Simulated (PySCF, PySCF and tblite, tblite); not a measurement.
# C₄H₁₀S₂Si: a path driven as ring inversion, and NMR exchange, part 2 of 3

PySCF and tblite. Atoms count from 0. The steps go on from the part before.

## 12. Shieldings, end: B3LYP/pcSseg-1 in water

The job: settings as JSON, then the geometry in Å.

```
{"job": {"kind": "nmr", "xc": "B3LYP", "basis": "pcSseg-1", "solvent": "water", "pop": false}, "charge": 0, "multiplicity": 1}
Si    -2.231240     1.184467     0.801930
C     -1.383718    -0.060781    -0.369893
C      0.060668    -0.336463    -0.002924
C      0.721769    -1.338239    -0.932422
S      2.522218    -1.366363    -0.622163
C      2.601959     0.261885     0.215244
S      1.085967     1.179408    -0.115972
H     -3.653432     1.190410     0.460466
H     -2.043539     0.713233     2.176072
H     -1.643196     2.508136     0.625837
H     -1.422462     0.309188    -1.395933
H     -1.922684    -1.010811    -0.356669
H      0.135210    -0.683445     1.032910
H      0.347313    -2.348272    -0.768611
H      0.567804    -1.056798    -1.975817
H      3.450902     0.819185    -0.172001
H      2.709515     0.096853     1.287344
```

Log:

```text
coarse grid: 15416 points
cycle   1  E = -1244.2317343172  dE =  6.002e-01  |g| = 3.306e-01  |ddm| = 3.838e+00
cycle   2  E = -1244.2294459051  dE =  2.288e-03  |g| = 3.506e-01  |ddm| = 6.958e-01
cycle   3  E = -1244.2607045735  dE = -3.126e-02  |g| = 5.790e-02  |ddm| = 3.616e-01
cycle   4  E = -1244.2614766047  dE = -7.720e-04  |g| = 2.508e-02  |ddm| = 9.176e-02
cycle   5  E = -1244.2616198271  dE = -1.432e-04  |g| = 6.572e-03  |ddm| = 2.943e-02
cycle   6  E = -1244.2616298938  dE = -1.007e-05  |g| = 1.848e-03  |ddm| = 7.013e-03
cycle   7  E = -1244.2616306065  dE = -7.127e-07  |g| = 3.723e-04  |ddm| = 1.987e-03
final grid: 133976 points
cycle   8  E = -1244.3116582193  dE = -2.847e-05  |g| = 5.116e-03  |ddm| = 2.227e-02
cycle   9  E = -1244.3116525499  dE =  5.669e-06  |g| = 6.886e-03  |ddm| = 1.100e-02
cycle  10  E = -1244.3116648145  dE = -1.226e-05  |g| = 7.256e-04  |ddm| = 6.619e-03
cycle  11  E = -1244.3116649303  dE = -1.157e-07  |g| = 1.555e-04  |ddm| = 9.273e-04
cycle  12  E = -1244.3116649352  dE = -4.936e-09  |g| = 6.110e-05  |ddm| = 1.629e-04
cycle  13  E = -1244.3116649360  dE = -8.363e-10  |g| = 1.454e-05  |ddm| = 6.395e-05
converged SCF energy = -1244.3116649360

GIAO shielding tensors (ppm)
atom      isotropic    diamagn.    paramagn.     s11        s22        s33       span
  0 Si     404.283     878.779    -474.497    377.230    386.756    448.863     71.633
  1 C      167.869     248.910     -81.040    151.752    163.943    187.914     36.162
  2 C      117.608     251.020    -133.413     76.211    134.737    141.875     65.663
  3 C      129.372     247.672    -118.300     88.134    137.140    162.841     74.707
  4 S      446.563    1055.260    -608.697    185.731    454.383    699.576    513.845
  5 C      136.319     252.384    -116.065     89.964    153.177    165.817     75.853
  6 S      404.864    1058.522    -653.658    271.255    314.042    629.295    358.040
  7 H       27.978      28.265      -0.287     24.341     25.444     34.149      9.808
  8 H       28.049      29.190      -1.141     24.719     26.531     32.898      8.179
  9 H       27.962      29.260      -1.299     23.660     27.946     32.279      8.620
 10 H       30.675      31.056      -0.381     26.347     30.006     35.672      9.325
 11 H       30.212      30.430      -0.218     24.308     29.132     37.196     12.887
 12 H       28.395      33.463      -5.068     25.015     26.750     33.420      8.405
 13 H       28.524      29.788      -1.264     22.889     27.455     35.229     12.339
 14 H       28.853      30.458      -1.605     22.863     28.840     34.855     11.992
 15 H       27.870      29.220      -1.350     22.044     25.570     35.995     13.951
 16 H       27.463      30.500      -3.037     20.269     26.212     35.907     15.639
```

Run time: 21 s. Hardware: 1 thread of Arm Neoverse V2, shared host; peak memory 0.96 GiB.

This run: HOMO -6.30 eV, LUMO -0.26 eV; dipole 1.89 D.

## 13. Single-point energy, minimum 1: B3LYP/pcSseg-1 in water

The job: settings as JSON, then the geometry in Å.

```
{"job": {"kind": "sp", "xc": "B3LYP", "basis": "pcSseg-1", "solvent": "water", "pop": false}, "charge": 0, "multiplicity": 1}
Si    -2.338159     1.137710     0.773490
C     -1.300307     0.038239    -0.390455
C      0.010512    -0.419584     0.221724
C      0.774690    -1.359933    -0.695049
S      2.473451    -1.512766    -0.076690
C      2.659733     0.281853    -0.030159
S      1.107647     1.019878     0.589418
H     -3.592911     1.424236     0.077497
H     -2.599423     0.379513     1.998373
H     -1.611484     2.367754     1.069068
H     -1.087399     0.573695    -1.317833
H     -1.873439    -0.851093    -0.664260
H     -0.164850    -0.908718     1.184293
H      0.331400    -2.354266    -0.702646
H      0.814631    -0.968800    -1.714264
H      2.858132     0.657158    -1.034262
H      3.470048     0.545613     0.643967
```

Log:

```text
coarse grid: 15416 points
cycle   1  E = -1244.2308652147  dE =  6.003e-01  |g| = 3.340e-01  |ddm| = 3.831e+00
cycle   2  E = -1244.2276725706  dE =  3.193e-03  |g| = 3.585e-01  |ddm| = 7.136e-01
cycle   3  E = -1244.2605125425  dE = -3.284e-02  |g| = 5.816e-02  |ddm| = 3.738e-01
cycle   4  E = -1244.2612973236  dE = -7.848e-04  |g| = 2.492e-02  |ddm| = 9.435e-02
cycle   5  E = -1244.2614360746  dE = -1.388e-04  |g| = 6.731e-03  |ddm| = 2.944e-02
cycle   6  E = -1244.2614465855  dE = -1.051e-05  |g| = 1.869e-03  |ddm| = 7.042e-03
cycle   7  E = -1244.2614473222  dE = -7.368e-07  |g| = 3.802e-04  |ddm| = 2.027e-03
final grid: 133976 points
cycle   8  E = -1244.3114088375  dE = -2.955e-05  |g| = 5.268e-03  |ddm| = 2.301e-02
cycle   9  E = -1244.3114024409  dE =  6.397e-06  |g| = 7.179e-03  |ddm| = 1.162e-02
cycle  10  E = -1244.3114158219  dE = -1.338e-05  |g| = 7.464e-04  |ddm| = 7.102e-03
cycle  11  E = -1244.3114159449  dE = -1.229e-07  |g| = 1.463e-04  |ddm| = 9.727e-04
cycle  12  E = -1244.3114159492  dE = -4.293e-09  |g| = 6.185e-05  |ddm| = 1.640e-04
cycle  13  E = -1244.3114159500  dE = -8.702e-10  |g| = 1.569e-05  |ddm| = 6.427e-05
converged SCF energy = -1244.3114159500
```

Wall time 11 s (1 thread of Arm Neoverse V2, shared host); peak memory 0.7 GiB.

This run: HOMO -6.34 eV, LUMO -0.23 eV; dipole 2.28 D.

Single-point energy, saddle of leg 2: B3LYP/pcSseg-1 in water:

The job: settings as JSON, then the geometry in Å.

```
{"job": {"kind": "sp", "xc": "B3LYP", "basis": "pcSseg-1", "solvent": "water", "pop": false}, "charge": 0, "multiplicity": 1}
Si    -2.288781     1.153792     0.807790
C     -1.377976    -0.037883    -0.372000
C      0.028277    -0.373702     0.084061
C      0.741551    -1.331462    -0.850195
S      2.452609    -1.505863    -0.265118
C      2.676460     0.261106     0.130705
S      1.076819     1.133426     0.129415
H     -3.670722     1.244054     0.335871
H     -2.250528     0.576423     2.153047
H     -1.640884     2.461071     0.785436
H     -1.329871     0.393932    -1.373235
H     -1.935885    -0.973167    -0.457435
H      0.018272    -0.784593     1.098435
H      0.295865    -2.325189    -0.833067
H      0.752551    -0.949619    -1.873011
H      3.315894     0.729409    -0.616066
H      3.136347     0.328267     1.115367
```

Log:

```text
coarse grid: 15416 points
cycle   1  E = -1244.2316253868  dE =  5.950e-01  |g| = 3.307e-01  |ddm| = 3.836e+00
cycle   2  E = -1244.2289975979  dE =  2.628e-03  |g| = 3.520e-01  |ddm| = 6.975e-01
cycle   3  E = -1244.2605357022  dE = -3.154e-02  |g| = 5.870e-02  |ddm| = 3.656e-01
cycle   4  E = -1244.2613320087  dE = -7.963e-04  |g| = 2.526e-02  |ddm| = 9.376e-02
cycle   5  E = -1244.2614768187  dE = -1.448e-04  |g| = 6.689e-03  |ddm| = 2.948e-02
cycle   6  E = -1244.2614872715  dE = -1.045e-05  |g| = 1.854e-03  |ddm| = 7.109e-03
cycle   7  E = -1244.2614879852  dE = -7.136e-07  |g| = 3.794e-04  |ddm| = 2.003e-03
final grid: 133976 points
cycle   8  E = -1244.3114239434  dE = -2.769e-05  |g| = 5.044e-03  |ddm| = 2.136e-02
cycle   9  E = -1244.3114184980  dE =  5.445e-06  |g| = 6.767e-03  |ddm| = 1.090e-02
cycle  10  E = -1244.3114303448  dE = -1.185e-05  |g| = 7.175e-04  |ddm| = 6.579e-03
cycle  11  E = -1244.3114304577  dE = -1.129e-07  |g| = 1.481e-04  |ddm| = 9.396e-04
cycle  12  E = -1244.3114304621  dE = -4.394e-09  |g| = 6.169e-05  |ddm| = 1.579e-04
cycle  13  E = -1244.3114304630  dE = -8.613e-10  |g| = 1.530e-05  |ddm| = 6.416e-05
converged SCF energy = -1244.3114304630
```

It took 11 s on 1 thread of Arm Neoverse V2, shared host; peak memory 0.71 GiB.

This run: HOMO -6.24 eV, LUMO -0.31 eV; dipole 1.65 D.

## 14. The path in numbers

The job: settings as JSON, then the geometry in Å.

```
{"job": {"smiles": "[SiH3]CC1CSCS1", "charge": 0, "mult": 1, "motion": "ring", "what": "5-membered ring", "atoms": [2, 3, 4, 5, 6], "ring": [2, 3, 4, 5, 6], "study": "path", "level": {"kind": "nmr", "xc": "B3LYP", "basis": "pcSseg-1", "solvent": "water"}, "fields": [60, 400, 900], "first": 1, "seed": 465, "kind": "path"}, "charge": 0, "multiplicity": 1}
Si    -1.841692     1.362961     0.632379
C     -1.052690     0.033399    -0.486524
C     -0.128640    -0.900337     0.272897
C      0.800609    -1.696526    -0.624839
S      2.064043    -0.563871    -1.300857
C      2.039978     0.626663     0.090576
S      0.979576     0.000666     1.414902
H     -3.008071     1.875257    -0.087703
H     -2.240715     0.740168     1.892697
H     -0.895418     2.452029     0.868512
H     -0.492925     0.513426    -1.291939
H     -1.826285    -0.569204    -0.967033
H     -0.704297    -1.574005     0.912527
H      1.315000    -2.482046    -0.068906
H      0.274944    -2.131743    -1.473930
H      1.661541     1.580476    -0.275589
H      3.048043     0.744717     0.481441
```

Log:

```text
stationary points (kcal/mol above the start)
  n  kind          group   xTB      DFT    lowest mode
  0  minimum      C1       0.00     0.00      53.5
  1  saddle       C1       2.31     3.20     -54.0
  2  intermediate C1       0.86     0.63      49.0
  3  saddle       C1       1.24     0.67     -62.1
  4  minimum      C1       0.93     0.47      52.1

GFN2-xTB energies: T/K, barrier G, reaction G (kcal/mol), k forward, k back (1/s)
 150.00     2.33     0.65   1.23e+09   1.08e+10
 200.00     2.42     0.60   9.19e+09   4.19e+10
 250.00     2.51     0.56   3.11e+10   9.53e+10
 298.15     2.61     0.51   6.88e+10   1.62e+11
 350.00     2.73     0.46   1.27e+11   2.45e+11
 400.00     2.85     0.41   1.97e+11   3.31e+11
 500.00     3.11     0.32   3.68e+11   5.06e+11

B3LYP/pcSseg-1 + D3(BJ), IEF-PCM water energies: T/K, barrier G, reaction G (kcal/mol), k forward, k back (1/s)
 150.00     3.22     0.19   6.39e+07    1.2e+08
 200.00     3.30     0.14   1.03e+09   1.47e+09
 250.00     3.40     0.10   5.58e+09   6.76e+09
 298.15     3.50     0.05   1.69e+10   1.83e+10
 350.00     3.61    -0.00   3.98e+10   3.96e+10
 400.00     3.73    -0.05   7.39e+10   6.95e+10
 500.00     4.00    -0.14   1.77e+11   1.53e+11
```

Barriers by level (kcal/mol; entropies in cal/(mol K)). Zero-point and thermal terms come from xTB in every row. ΔG‡ leaves symmetry out; the rate counts one path and all 2 saddles; effective ΔG‡, where given, is the barrier that would give that rate by Eyring's equation alone:

```
                                 level   ΔE‡  with zero-point   ΔH‡   ΔS‡  ΔG‡ (298 K)  ΔE of reaction  k at 298 K (1/s)  effective ΔG‡
                              GFN2-xTB  2.31             2.19  1.74  -2.9         2.61            0.93           6.9e+10           2.67
B3LYP/pcSseg-1 + D3(BJ), IEF-PCM water  3.20             3.07  2.62  -2.9         3.50            0.47           1.7e+10           3.50
```

Sites that the driver pairs across this motion, and where their lines would merge (no couplings; faster rotations or exchange between molecules can average them sooner):

```
nucleus        sites: shielding (ppm)  proton frequency (MHz)  spread (Hz)  coalescence (K)  lines at 298 K
   ²⁹Si  Si0: 413.0; Si0 (end): 404.3                     900         1567               72               –
    ¹³C    C5: 140.5; C5 (end): 136.3                     900          949               71               –
    ¹³C    C2: 120.3; C2 (end): 117.6                     900          603               69               –
     ¹H  H10: 30.12; H10 (end): 30.68                     900          503               69               –
     ¹H  H12: 27.89; H12 (end): 28.39                     900          458               68               –
     ¹H  H11: 30.60; H11 (end): 30.21                     900          352               68               –
    ¹³C    C3: 128.0; C3 (end): 129.4                     900          306               67               –
     ¹H  H16: 27.75; H16 (end): 27.46                     900          254               66               –
```

Rows that set an atom against itself at the end compare its shielding in the two forms.

## 15. Shieldings, start: HSE06/pcSseg-1 in water

The job: settings as JSON, then the geometry in Å.

```
{"job": {"kind": "nmr", "xc": "HSE06", "basis": "pcSseg-1", "solvent": "water", "pop": false}, "charge": 0, "multiplicity": 1}
Si    -1.841692     1.362961     0.632379
C     -1.052690     0.033399    -0.486524
C     -0.128640    -0.900337     0.272897
C      0.800609    -1.696526    -0.624839
S      2.064043    -0.563871    -1.300857
C      2.039978     0.626663     0.090576
S      0.979576     0.000666     1.414902
H     -3.008071     1.875257    -0.087703
H     -2.240715     0.740168     1.892697
H     -0.895418     2.452029     0.868512
H     -0.492925     0.513426    -1.291939
H     -1.826285    -0.569204    -0.967033
H     -0.704297    -1.574005     0.912527
H      1.315000    -2.482046    -0.068906
H      0.274944    -2.131743    -1.473930
H      1.661541     1.580476    -0.275589
H      3.048043     0.744717     0.481441
```

Log:

```text
coarse grid: 15416 points
cycle   1  E = -1243.6402300875  dE =  6.314e-01  |g| = 3.080e-01  |ddm| = 3.866e+00
cycle   2  E = -1243.6372222761  dE =  3.008e-03  |g| = 3.299e-01  |ddm| = 6.644e-01
cycle   3  E = -1243.6653759535  dE = -2.815e-02  |g| = 5.682e-02  |ddm| = 3.648e-01
cycle   4  E = -1243.6661178446  dE = -7.419e-04  |g| = 2.373e-02  |ddm| = 9.272e-02
cycle   5  E = -1243.6662446941  dE = -1.268e-04  |g| = 6.175e-03  |ddm| = 2.843e-02
cycle   6  E = -1243.6662537599  dE = -9.066e-06  |g| = 1.405e-03  |ddm| = 6.546e-03
final grid: 133976 points
cycle   7  E = -1243.7204115050  dE = -3.894e-05  |g| = 6.963e-03  |ddm| = 2.855e-02
cycle   8  E = -1243.7204029577  dE =  8.547e-06  |g| = 8.277e-03  |ddm| = 1.199e-02
cycle   9  E = -1243.7204192057  dE = -1.625e-05  |g| = 1.300e-03  |ddm| = 8.409e-03
cycle  10  E = -1243.7204195667  dE = -3.610e-07  |g| = 2.750e-04  |ddm| = 1.476e-03
cycle  11  E = -1243.7204195847  dE = -1.795e-08  |g| = 4.419e-05  |ddm| = 2.723e-04
cycle  12  E = -1243.7204195850  dE = -3.943e-10  |g| = 1.751e-05  |ddm| = 5.503e-05
converged SCF energy = -1243.7204195850

GIAO shielding tensors (ppm)
atom      isotropic    diamagn.    paramagn.     s11        s22        s33       span
  0 Si     422.781     878.700    -455.919    397.703    414.134    456.508     58.805
  1 C      172.074     251.505     -79.431    141.300    176.138    198.784     57.484
  2 C      126.568     249.445    -122.877     96.867    138.673    144.163     47.295
  3 C      133.582     248.729    -115.146     95.852    138.132    166.763     70.912
  4 S      497.278    1055.168    -557.890    214.402    481.773    795.660    581.258
  5 C      146.416     252.524    -106.108     96.589    162.081    180.578     83.989
  6 S      431.224    1057.161    -625.938    248.733    381.804    663.135    414.402
  7 H       28.036      28.306      -0.269     24.414     25.265     34.430     10.017
  8 H       28.041      28.989      -0.948     24.324     26.475     33.325      9.001
  9 H       27.843      28.705      -0.861     23.327     27.849     32.353      9.026
 10 H       30.024      30.684      -0.660     24.280     32.198     33.594      9.314
 11 H       30.460      30.545      -0.084     24.033     28.433     38.915     14.882
 12 H       27.736      31.363      -3.627     23.677     25.097     34.433     10.756
 13 H       28.148      29.659      -1.511     21.635     26.032     36.777     15.141
 14 H       28.477      29.443      -0.966     23.161     25.911     36.359     13.198
 15 H       27.653      30.530      -2.877     21.780     25.479     35.701     13.921
 16 H       27.600      29.011      -1.411     20.958     25.178     36.664     15.706
```

Wall time 30 s (1 thread of Arm Neoverse V2, shared host); peak memory 1.1 GiB.

This run: HOMO -6.17 eV, LUMO -0.36 eV; dipole 1.67 D.

## 16. Single-point energy, saddle of leg 1: HSE06/pcSseg-1 in water

The job: settings as JSON, then the geometry in Å.

```
{"job": {"kind": "sp", "xc": "HSE06", "basis": "pcSseg-1", "solvent": "water", "pop": false}, "charge": 0, "multiplicity": 1}
Si    -2.113003     1.254123     0.710866
C     -1.080838     0.108399    -0.415506
C     -0.023644    -0.688392     0.333075
C      0.783364    -1.590456    -0.614036
S      2.574109    -1.236625    -0.582111
C      2.340936     0.476949    -0.055037
S      1.101478     0.427953     1.259048
H     -3.274909     1.669947    -0.076739
H     -2.535408     0.487543     1.882649
H     -1.330177     2.421663     1.103805
H     -0.598118     0.700700    -1.196286
H     -1.741178    -0.598121    -0.924659
H     -0.498264    -1.291074     1.110864
H      0.681712    -2.642770    -0.353021
H      0.444632    -1.448026    -1.641674
H      1.994545     1.089241    -0.887047
H      3.274764     0.858948     0.345808
```

Log:

```text
coarse grid: 15416 points
cycle   1  E = -1243.6349591615  dE =  6.153e-01  |g| = 3.072e-01  |ddm| = 3.847e+00
cycle   2  E = -1243.6323121599  dE =  2.647e-03  |g| = 3.280e-01  |ddm| = 6.709e-01
cycle   3  E = -1243.6602827281  dE = -2.797e-02  |g| = 5.432e-02  |ddm| = 3.599e-01
cycle   4  E = -1243.6609602090  dE = -6.775e-04  |g| = 2.374e-02  |ddm| = 9.018e-02
cycle   5  E = -1243.6610900504  dE = -1.298e-04  |g| = 6.048e-03  |ddm| = 2.955e-02
cycle   6  E = -1243.6610986348  dE = -8.584e-06  |g| = 1.645e-03  |ddm| = 6.735e-03
final grid: 133976 points
cycle   7  E = -1243.7158671910  dE = -3.989e-05  |g| = 7.313e-03  |ddm| = 3.220e-02
cycle   8  E = -1243.7158582034  dE =  8.988e-06  |g| = 8.674e-03  |ddm| = 1.263e-02
cycle   9  E = -1243.7158762102  dE = -1.801e-05  |g| = 1.230e-03  |ddm| = 8.467e-03
cycle  10  E = -1243.7158765546  dE = -3.443e-07  |g| = 3.165e-04  |ddm| = 1.397e-03
cycle  11  E = -1243.7158765889  dE = -3.429e-08  |g| = 4.046e-05  |ddm| = 2.976e-04
cycle  12  E = -1243.7158765892  dE = -3.174e-10  |g| = 1.860e-05  |ddm| = 5.284e-05
converged SCF energy = -1243.7158765892
```

Run time: 13 s. Hardware: 1 thread of Arm Neoverse V2, shared host; peak memory 0.88 GiB.

In short: HOMO -6.04 eV, LUMO -0.38 eV; dipole 2.49 D.

## 17. Shieldings, end: HSE06/pcSseg-1 in water

The job: settings as JSON, then the geometry in Å.

```
{"job": {"kind": "nmr", "xc": "HSE06", "basis": "pcSseg-1", "solvent": "water", "pop": false}, "charge": 0, "multiplicity": 1}
Si    -2.231240     1.184467     0.801930
C     -1.383718    -0.060781    -0.369893
C      0.060668    -0.336463    -0.002924
C      0.721769    -1.338239    -0.932422
S      2.522218    -1.366363    -0.622163
C      2.601959     0.261885     0.215244
S      1.085967     1.179408    -0.115972
H     -3.653432     1.190410     0.460466
H     -2.043539     0.713233     2.176072
H     -1.643196     2.508136     0.625837
H     -1.422462     0.309188    -1.395933
H     -1.922684    -1.010811    -0.356669
H      0.135210    -0.683445     1.032910
H      0.347313    -2.348272    -0.768611
H      0.567804    -1.056798    -1.975817
H      3.450902     0.819185    -0.172001
H      2.709515     0.096853     1.287344
```

Log:

```text
coarse grid: 15416 points
cycle   1  E = -1243.6411902178  dE =  6.114e-01  |g| = 3.008e-01  |ddm| = 3.854e+00
cycle   2  E = -1243.6397523773  dE =  1.438e-03  |g| = 3.147e-01  |ddm| = 6.473e-01
cycle   3  E = -1243.6652875408  dE = -2.554e-02  |g| = 5.557e-02  |ddm| = 3.431e-01
cycle   4  E = -1243.6659916483  dE = -7.041e-04  |g| = 2.513e-02  |ddm| = 9.159e-02
cycle   5  E = -1243.6661420631  dE = -1.504e-04  |g| = 5.734e-03  |ddm| = 3.013e-02
cycle   6  E = -1243.6661497560  dE = -7.693e-06  |g| = 1.734e-03  |ddm| = 6.726e-03
final grid: 133976 points
cycle   7  E = -1243.7203589428  dE = -3.790e-05  |g| = 7.630e-03  |ddm| = 3.023e-02
cycle   8  E = -1243.7203493211  dE =  9.622e-06  |g| = 9.019e-03  |ddm| = 1.321e-02
cycle   9  E = -1243.7203689550  dE = -1.963e-05  |g| = 1.183e-03  |ddm| = 8.728e-03
cycle  10  E = -1243.7203692729  dE = -3.179e-07  |g| = 3.433e-04  |ddm| = 1.355e-03
cycle  11  E = -1243.7203693014  dE = -2.844e-08  |g| = 3.493e-05  |ddm| = 3.136e-04
cycle  12  E = -1243.7203693016  dE = -2.187e-10  |g| = 1.768e-05  |ddm| = 4.899e-05
converged SCF energy = -1243.7203693016

GIAO shielding tensors (ppm)
atom      isotropic    diamagn.    paramagn.     s11        s22        s33       span
  0 Si     413.925     878.886    -464.960    387.123    396.728    457.925     70.802
  1 C      173.451     249.548     -76.097    157.412    169.830    193.111     35.699
  2 C      124.118     251.480    -127.362     82.904    141.164    148.286     65.383
  3 C      135.225     247.949    -112.724     94.425    142.909    168.341     73.916
  4 S      474.493    1054.834    -580.341    210.564    489.653    723.262    512.698
  5 C      142.281     253.020    -110.739     96.500    158.963    171.380     74.880
  6 S      432.431    1057.953    -625.522    297.754    345.316    654.223    356.469
  7 H       27.780      28.032      -0.252     24.049     25.191     34.099     10.050
  8 H       27.845      28.792      -0.947     24.411     26.305     32.819      8.408
  9 H       27.767      28.880      -1.113     23.373     27.736     32.193      8.820
 10 H       30.549      30.812      -0.263     25.996     29.798     35.852      9.856
 11 H       30.072      30.289      -0.217     23.902     28.906     37.409     13.507
 12 H       28.300      33.086      -4.786     24.785     26.601     33.515      8.730
 13 H       28.395      29.563      -1.168     22.524     27.209     35.451     12.927
 14 H       28.755      30.164      -1.409     22.630     28.662     34.972     12.343
 15 H       27.723      29.186      -1.462     21.693     25.266     36.211     14.518
 16 H       27.372      30.193      -2.821     20.076     25.931     36.109     16.033
```

Wall time 29 s (1 thread of Arm Neoverse V2, shared host); peak memory 1.2 GiB.

In short: HOMO -6.18 eV, LUMO -0.49 eV; dipole 1.96 D.

[end of part 2 of 3]
